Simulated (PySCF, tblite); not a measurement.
**C7H14GeO: geometry, infrared bands and NMR shifts**

What infrared bands and NMR shifts should C7H14GeO (`C#[C][GeH2][O]C[C@@H](C)CC`) show?

The runs use tblite 0.8.0 and PySCF 2.14.0, with density-fitted response routines of our own; the level of theory stands in each step. All values are computed, except where a source is named. Atoms are numbered from 0 throughout.

## 1. The starting structure

23 atoms, charge 0, multiplicity 1; geometry from: force field or distance geometry start.

Bonds of the start (Å): C0–C1 1.21, C1–Ge2 1.89, Ge2–O3 1.81, O3–C4 1.39, C4–C5 1.54, C5–C6 1.53, C5–C7 1.55, C7–C8 1.52, C0–H9 1.05, Ge2–H10 1.55, Ge2–H11 1.54, C4–H12 1.11, C4–H13 1.12, C5–H14 1.11, C6–H15 1.12, C6–H16 1.11, C6–H17 1.11, C7–H18 1.11, C7–H19 1.11, C8–H20 1.12, C8–H21 1.10, C8–H22 1.13.

## 2. Optimising the geometry with GFN2-xTB

The job: settings as JSON, then the geometry in Å.

```
{"job": {"kind": "relax", "xc": "GFN2-xTB", "basis": "xTB"}, "charge": 0, "multiplicity": 1}
C      3.898300     1.434100     0.176500
C      3.334100     0.375200     0.058500
Ge     2.477200    -1.306200    -0.100000
O      0.721800    -1.104900     0.289500
C      0.081800    -0.519900    -0.799000
C     -1.402100    -0.239600    -0.480900
C     -2.165100    -1.553600    -0.310500
C     -1.567500     0.650700     0.782100
C     -0.975900     2.042500     0.612200
H      4.368700     2.372400     0.277600
H      2.632200    -1.833300    -1.553300
H      3.106700    -2.316100     0.882400
H      0.567600     0.442800    -1.077100
H      0.135500    -1.196100    -1.692500
H     -1.848400     0.301500    -1.345300
H     -1.778400    -2.129300     0.573600
H     -3.244400    -1.349200    -0.139800
H     -2.072300    -2.186000    -1.221200
H     -1.114500     0.161100     1.670700
H     -2.654700     0.764000     0.993500
H     -1.362300     2.527700    -0.314400
H      0.126800     2.004600     0.584500
H     -1.270100     2.684600     1.488400
```

Launch:

```console
> OMP_NUM_THREADS=1 python probes_run.py task.json out
```

This one command runs all jobs of the session in turn.

What it wrote:

```text
step      E/eV     max force
  0    -763.18904    1.194
  1    -763.30571    0.982
  2    -763.31075    3.395
  3    -763.37290    0.406
  4    -763.38281    0.253
  5    -763.39432    0.201
  6    -763.40038    0.198
  7    -763.40599    0.174
  8    -763.41019    0.157
  9    -763.41429    0.189
 10    -763.41870    0.209
 11    -763.42341    0.164
 12    -763.42758    0.151
 13    -763.43135    0.159
 14    -763.43585    0.165
 15    -763.44241    0.187
 16    -763.45067    0.202
 17    -763.45808    0.180
 18    -763.46294    0.146
 19    -763.46628    0.167
 20    -763.46983    0.148
 21    -763.47445    0.161
 22    -763.47977    0.156
 23    -763.48474    0.136
 24    -763.48861    0.141
 25    -763.49159    0.114
 26    -763.49395    0.104
 27    -763.49554    0.086
 28    -763.49659    0.088
 29    -763.49746    0.076
 30    -763.49834    0.094
 31    -763.49920    0.078
 32    -763.50003    0.076
 33    -763.50085    0.086
 34    -763.50164    0.069
 35    -763.50230    0.062
 36    -763.50282    0.048
 37    -763.50329    0.054
 38    -763.50381    0.062
 39    -763.50439    0.070
 40    -763.50487    0.045
 41    -763.50518    0.039
 42    -763.50549    0.040
 43    -763.50586    0.053
 44    -763.50624    0.053
 45    -763.50656    0.053
 46    -763.50685    0.051
 47    -763.50715    0.042
 48    -763.50747    0.051
 49    -763.50775    0.044
 50    -763.50798    0.033
 51    -763.50823    0.042
 52    -763.50858    0.058
 53    -763.50905    0.078
 54    -763.50964    0.076
 55    -763.51030    0.060
 56    -763.51099    0.056
 57    -763.51167    0.049
 58    -763.51226    0.063
 59    -763.51268    0.047
 60    -763.51294    0.029
 61    -763.51312    0.026
 62    -763.51330    0.036
 63    -763.51351    0.043
 64    -763.51374    0.035
 65    -763.51396    0.032
 66    -763.51414    0.024
 67    -763.51428    0.035
 68    -763.51440    0.036
 69    -763.51453    0.022
 70    -763.51464    0.020
 71    -763.51475    0.024
 72    -763.51492    0.044
 73    -763.51514    0.055
 74    -763.51539    0.048
 75    -763.51560    0.033
 76    -763.51575    0.036
 77    -763.51590    0.033
 78    -763.51611    0.043
 79    -763.51634    0.038
 80    -763.51652    0.022
 81    -763.51663    0.017
 82    -763.51672    0.023
 83    -763.51682    0.026
 84    -763.51692    0.020
 85    -763.51701    0.018
 86    -763.51712    0.024
 87    -763.51730    0.036
 88    -763.51757    0.041
 89    -763.51787    0.044
 90    -763.51808    0.041
 91    -763.51822    0.031
 92    -763.51835    0.026
 93    -763.51851    0.029
 94    -763.51869    0.031
 95    -763.51888    0.037
 96    -763.51912    0.043
 97    -763.51942    0.049
 98    -763.51971    0.037
 99    -763.51992    0.027
100    -763.52010    0.032
101    -763.52030    0.042
102    -763.52056    0.041
103    -763.52080    0.028
104    -763.52097    0.035
105    -763.52109    0.034
106    -763.52121    0.073
107    -763.52135    0.061
108    -763.52153    0.044
109    -763.52173    0.026
110    -763.52185    0.030
111    -763.52213    0.033
112    -763.52234    0.033
113    -763.52254    0.038
114    -763.52270    0.035
115    -763.52287    0.026
116    -763.52302    0.025
117    -763.52314    0.023
118    -763.52323    0.022
119    -763.52329    0.017
120    -763.52336    0.017
121    -763.52345    0.035
122    -763.52358    0.028
123    -763.52376    0.031
124    -763.52397    0.037
125    -763.52419    0.039
126    -763.52442    0.053
127    -763.52468    0.044
128    -763.52494    0.047
129    -763.52517    0.026
130    -763.52535    0.027
131    -763.52549    0.023
132    -763.52562    0.021
133    -763.52576    0.039
134    -763.52588    0.023
135    -763.52598    0.022
136    -763.52605    0.019
137    -763.52613    0.019
138    -763.52622    0.025
139    -763.52633    0.033
140    -763.52643    0.027
141    -763.52651    0.021
142    -763.52661    0.019
143    -763.52671    0.029
144    -763.52681    0.036
145    -763.52690    0.029
146    -763.52697    0.016
147    -763.52704    0.016
148    -763.52710    0.016
149    -763.52716    0.018
150    -763.52721    0.013
151    -763.52726    0.016
152    -763.52730    0.017
153    -763.52733    0.013
154    -763.52736    0.011
155    -763.52741    0.018
156    -763.52748    0.027
157    -763.52756    0.028
158    -763.52762    0.019
159    -763.52766    0.014
160    -763.52771    0.017
161    -763.52776    0.021
162    -763.52780    0.016
163    -763.52784    0.014
164    -763.52787    0.012
165    -763.52790    0.017
166    -763.52794    0.022
167    -763.52798    0.018
168    -763.52802    0.013
169    -763.52806    0.015
170    -763.52811    0.026
171    -763.52817    0.029
172    -763.52822    0.018
173    -763.52826    0.012
174    -763.52830    0.020
175    -763.52835    0.031
176    -763.52840    0.033
177    -763.52843    0.016
178    -763.52845    0.007
```

Hardware: 1 thread of Arm Neoverse N1, shared host.

Step by step: (not every step is listed)

```csv
step,energy from step 0 (eV),largest force (eV/Å)
0,0.0000,1.1935
1,-0.1167,0.9823
2,-0.1217,3.3952
3,-0.1839,0.4064
4,-0.1938,0.2533
5,-0.2053,0.2013
6,-0.2113,0.1982
7,-0.2169,0.1740
8,-0.2211,0.1575
24,-0.2996,0.1411
40,-0.3158,0.0452
56,-0.3220,0.0565
72,-0.3259,0.0437
88,-0.3285,0.0409
104,-0.3319,0.0347
120,-0.3343,0.0173
136,-0.3370,0.0190
152,-0.3383,0.0168
168,-0.3390,0.0135
173,-0.3392,0.0122
174,-0.3393,0.0197
175,-0.3393,0.0311
176,-0.3394,0.0335
177,-0.3394,0.0157
178,-0.3394,0.0071
```

Close pairs (by a distance rule), those that changed most:

```csv
bond,before (Å),after (Å),change (Å)
Ge2–O3,1.809,1.742,-0.068
Ge2–H11,1.543,1.493,-0.050
Ge2–H10,1.554,1.511,-0.043
C8–H22,1.125,1.088,-0.038
C6–H15,1.124,1.087,-0.037
C8–H20,1.115,1.089,-0.026
C6–H17,1.113,1.088,-0.025
C4–H13,1.122,1.097,-0.024
```

The final coordinates are the input of the step that follows.

## 3. Infrared spectrum with GFN2-xTB

The job: settings as JSON, then the geometry in Å.

```
{"job": {"kind": "ir", "xc": "GFN2-xTB", "basis": "xTB"}, "charge": 0, "multiplicity": 1}
C      3.372803     1.645844     0.177378
C      3.042882     0.488967     0.163522
Ge     2.427133    -1.316940     0.089587
O      0.705598    -1.334026    -0.173543
C     -0.022817    -0.555403    -1.098707
C     -1.404947    -0.209425    -0.531269
C     -2.221804    -1.486816    -0.345306
C     -1.306081     0.555982     0.792298
C     -0.649233     1.924832     0.659356
H      3.680473     2.653368     0.199908
H      3.167062    -2.016838    -1.026100
H      2.517390    -2.021889     1.402739
H      0.516481     0.366609    -1.345871
H     -0.149349    -1.126524    -2.027271
H     -1.901066     0.428221    -1.272801
H     -1.705704    -2.155015     0.339215
H     -3.204295    -1.258491     0.061603
H     -2.352166    -1.999239    -1.296193
H     -0.742389    -0.049065     1.504532
H     -2.316283     0.684097     1.188182
H     -1.133207     2.509133    -0.121437
H      0.407443     1.828874     0.419189
H     -0.732676     2.470731     1.596584
```

What it wrote:

```text
mode    cm-1     km/mol
  1      19.2      0.13
  2      43.7      0.68
  3      61.2      0.12
  4      78.1      1.30
  5     116.3      0.24
  6     175.0      3.32
  7     191.0      1.08
  8     198.0      2.41
  9     211.7      0.70
 10     239.3      0.93
 11     279.4      1.94
 12     308.7     34.93
 13     371.0      2.74
 14     430.2      9.53
 15     466.9     51.92
 16     492.2     95.24
 17     500.2     54.73
 18     608.0      4.23
 19     643.7     62.08
 20     672.5     34.02
 21     680.8     42.17
 22     704.6    238.23
 23     790.1    214.87
 24     809.6     10.21
 25     848.0      3.98
 26     940.6      3.58
 27     959.0      3.11
 28     989.2     17.47
 29    1020.6     75.78
 30    1055.1     28.92
 31    1091.9      2.54
 32    1141.0     21.93
 33    1146.0      7.03
 34    1186.8      3.83
 35    1244.5      1.50
 36    1255.5      1.82
 37    1298.6      4.71
 38    1327.7      1.73
 39    1350.9     11.27
 40    1364.6      2.19
 41    1409.1      4.58
 42    1416.9      1.78
 43    1482.2      0.74
 44    1485.2      0.87
 45    1498.2      3.51
 46    1502.5      0.88
 47    1502.8      3.58
 48    1514.6      1.46
 49    1902.7    365.32
 50    2041.4    364.55
 51    2182.7     26.24
 52    2879.0     66.73
 53    2904.5     27.18
 54    2917.4     78.89
 55    2968.1     46.85
 56    2990.0     19.15
 57    3022.2     49.49
 58    3027.5     25.71
 59    3029.6     64.85
 60    3032.8     52.61
 61    3035.9     29.06
 62    3047.6     23.94
 63    3339.0      0.00
```

Hardware: 1 thread of Arm Neoverse N1, shared host.

Which atoms move in the most intense modes:

```csv
cm⁻¹,km/mol,atoms
492,95.2,"H11 28 %, H10 25 %, O3 10 %, C1 10 %"
705,238.2,"H10 46 %, H11 28 %, H9 18 %"
790,214.9,"H11 50 %, H10 48 %"
1021,75.8,"O3 24 %, C4 18 %, H16 15 %, H14 12 %"
1903,365.3,H10 97 %
2041,364.6,H11 96 %
2879,66.7,"H13 54 %, H12 37 %"
2917,78.9,H14 83 %
```

## 4. Shielding tensors: PBE0/pcSseg-1

The job, as its differences from that of step 3:

```diff
@@ -1,2 +1,2 @@
-{"job": {"kind": "ir", "xc": "GFN2-xTB", "basis": "xTB"}, "charge": 0, "multiplicity": 1}
+{"job": {"kind": "nmr", "xc": "PBE0", "basis": "pcSseg-1"}, "charge": 0, "multiplicity": 1}
 C      3.372803     1.645844     0.177378
```

Level: GIAO PBE0/pcSseg-1 NMR shielding, non-relativistic, gas phase.

What it wrote:

```text
coarse grid: 83464 points
cycle   1  E = -2426.2173124469  dE =  2.576e-01  |g| = 1.182e+00  |ddm| = 4.373e+00
cycle   2  E = -2425.9716187937  dE =  2.457e-01  |g| = 1.626e+00  |ddm| = 1.991e+00
cycle   3  E = -2426.3790090040  dE = -4.074e-01  |g| = 3.098e-01  |ddm| = 1.464e+00
cycle   4  E = -2426.3959901607  dE = -1.698e-02  |g| = 7.484e-02  |ddm| = 2.774e-01
cycle   5  E = -2426.3968056703  dE = -8.155e-04  |g| = 1.500e-02  |ddm| = 6.752e-02
cycle   6  E = -2426.3968285398  dE = -2.287e-05  |g| = 9.642e-03  |ddm| = 1.667e-02
cycle   7  E = -2426.3968503554  dE = -2.182e-05  |g| = 2.921e-03  |ddm| = 7.871e-03
cycle   8  E = -2426.3968523902  dE = -2.035e-06  |g| = 5.003e-04  |ddm| = 2.310e-03
final grid: 177912 points
cycle   9  E = -2426.3968452290  dE = -1.069e-07  |g| = 6.313e-04  |ddm| = 2.964e-03
cycle  10  E = -2426.3968451059  dE =  1.231e-07  |g| = 9.479e-04  |ddm| = 1.304e-03
cycle  11  E = -2426.3968453177  dE = -2.118e-07  |g| = 2.105e-04  |ddm| = 7.720e-04
cycle  12  E = -2426.3968453289  dE = -1.113e-08  |g| = 1.694e-05  |ddm| = 1.473e-04
cycle  13  E = -2426.3968453289  dE = -2.274e-11  |g| = 9.817e-06  |ddm| = 2.190e-05
converged SCF energy = -2426.3968453289

GIAO shielding tensors (ppm)
atom      isotropic    diamagn.    paramagn.     s11        s22        s33       span
  0 C       81.718     259.452    -177.733     -5.557      0.582    250.130    255.687
  1 C       99.320     269.647    -170.327     -1.236     10.634    288.560    289.796
  2 Ge    1408.204    2753.229   -1345.025   1298.566   1336.205   1589.842    291.275
  3 O      328.830     404.389     -75.559    283.654    334.967    367.869     84.214
  4 C      118.416     246.950    -128.535     89.158    107.746    158.344     69.186
  5 C      144.407     249.096    -104.688    133.296    147.919    152.007     18.711
  6 C      165.633     246.954     -81.322    140.894    166.685    189.319     48.424
  7 C      159.549     249.639     -90.090    141.940    158.845    177.862     35.922
  8 C      172.220     250.155     -77.936    160.081    170.774    185.803     25.723
  9 H       29.745      33.027      -3.282     24.162     25.123     39.951     15.789
 10 H       26.450      26.375       0.075     19.630     21.394     38.327     18.697
 11 H       26.757      27.509      -0.752     19.679     22.108     38.485     18.805
 12 H       27.511      34.824      -7.313     23.532     28.766     30.236      6.704
 13 H       27.959      32.059      -4.099     22.757     27.490     33.630     10.874
 14 H       30.563      34.115      -3.552     26.481     29.206     36.001      9.521
 15 H       30.077      30.688      -0.611     25.342     30.452     34.437      9.094
 16 H       30.872      29.899       0.973     26.016     28.930     37.669     11.653
 17 H       30.759      29.726       1.033     26.205     27.861     38.213     12.008
 18 H       29.945      34.109      -4.164     27.609     29.550     32.675      5.066
 19 H       30.593      32.793      -2.200     24.429     30.675     36.674     12.246
 20 H       31.125      32.256      -1.131     27.119     28.695     37.561     10.442
 21 H       29.953      35.399      -5.445     23.164     29.507     37.189     14.024
 22 H       30.612      31.021      -0.408     26.218     27.569     38.050     11.832
```

It took 2 min on 1 thread of Arm Neoverse N1, shared host; peak memory 1.2 GiB.

The references, computed at this level on geometries of the same kind, shield at (ppm): 1H TMS 31.72, 13C TMS 186.9, 17O H2O 336.1, 73Ge GeMe4 1331. Their shielding less the atom's gives the shift. The references are single molecules in the gas phase, so shifts against H2O, NH3, PH3, H3PO4 or CFCl3 are not on the usual liquid scales and can be off by tens of ppm. Atoms listed in one row are averaged.

```csv
atoms,environment,σ (ppm),δ (ppm)
C0,terminal alkyne carbon,81.7,105.2
C1,alkyne carbon,99.3,87.6
C4,sp3 CH2 bonded to O,118.4,68.5
C5,sp3 CH,144.4,42.5
C7,sp3 CH2,159.5,27.4
C6,methyl carbon,165.6,21.3
C8,methyl carbon,172.2,14.7
H10,"hydrogen on a germanium bonded to C, O",26.45,5.27
H11,"hydrogen on a germanium bonded to C, O",26.76,4.96
H12,hydrogen on an sp3 CH2 bonded to O,27.51,4.21
H13,hydrogen on an sp3 CH2 bonded to O,27.96,3.76
H9,hydrogen on a terminal alkyne carbon,29.75,1.97
H18,hydrogen on an sp3 CH2,29.94,1.77
H14,hydrogen on an sp3 CH,30.56,1.15
"H20, H21, H22",hydrogen on a methyl carbon,30.56,1.15
"H15, H16, H17",hydrogen on a methyl carbon,30.57,1.15
H19,hydrogen on an sp3 CH2,30.59,1.12
Ge2,"germanium bonded to C, O, 2 H",1408,-77
O3,"oxygen bonded to C, Ge",328.8,7.2
```

Charges from the same density, by scheme (e):

```csv
atoms,Mulliken,IAO,Hirshfeld,ESP fit
C0,-0.27,-0.19,-0.08,-0.36
C1,-0.20,-0.32,-0.15,-0.12
Ge2,0.86,0.91,0.45,0.49
O3,-0.73,-0.62,-0.22,-0.31
C4,0.14,-0.05,0.00,-0.14
C5,-0.37,-0.10,-0.02,0.14
C6,-0.20,-0.42,-0.12,-0.54
C7,-0.22,-0.25,-0.07,0.14
C8,-0.28,-0.42,-0.12,-0.35
```

Mayer bond orders: C0–C1 2.68, C1–Ge2 0.78, Ge2–O3 0.84, O3–C4 0.87, C4–C5 1.02, C5–C6 1.04, C5–C7 1.00, C7–C8 1.06.

## 5. Summary of results

| quantity | value |
| --- | --- |
| strongest single infrared mode (GFN2-xTB) | 1903 cm⁻¹, 365 km/mol |
| zero-point energy (GFN2-xTB) | 116.4 kcal/mol |
| 13C shifts against TMS (PBE0/pcSseg-1) | 105.2, 87.6, 68.5, 42.5, 27.4, 21.3, 14.7 ppm |
| 1H shifts against TMS (PBE0/pcSseg-1, means over atoms taken as alike) | 5.27, 4.96, 4.21, 3.76, 1.97, 1.77, 1.15, 1.15, 1.15, 1.12 ppm |
| 73Ge shifts against GeMe4 (PBE0/pcSseg-1) | -77 ppm |
| 17O shifts against H2O (PBE0/pcSseg-1) | 7.2 ppm |

In words: The optimisation took 178 steps and gained 0.339 eV; among the close pairs (by a distance rule), Ge2–O3 changed most, from 1.809 to 1.742 Å. No mode is imaginary among the 63: a minimum at this level. The strongest single mode, at 1903 cm⁻¹, moves mainly H10. Unscaled tight-binding wavenumbers are off by several per cent, some by more. Its intensities can rank the bands wrongly. Spin-orbit coupling is left out, which matters for shieldings and couplings at and beside the heavy atoms.
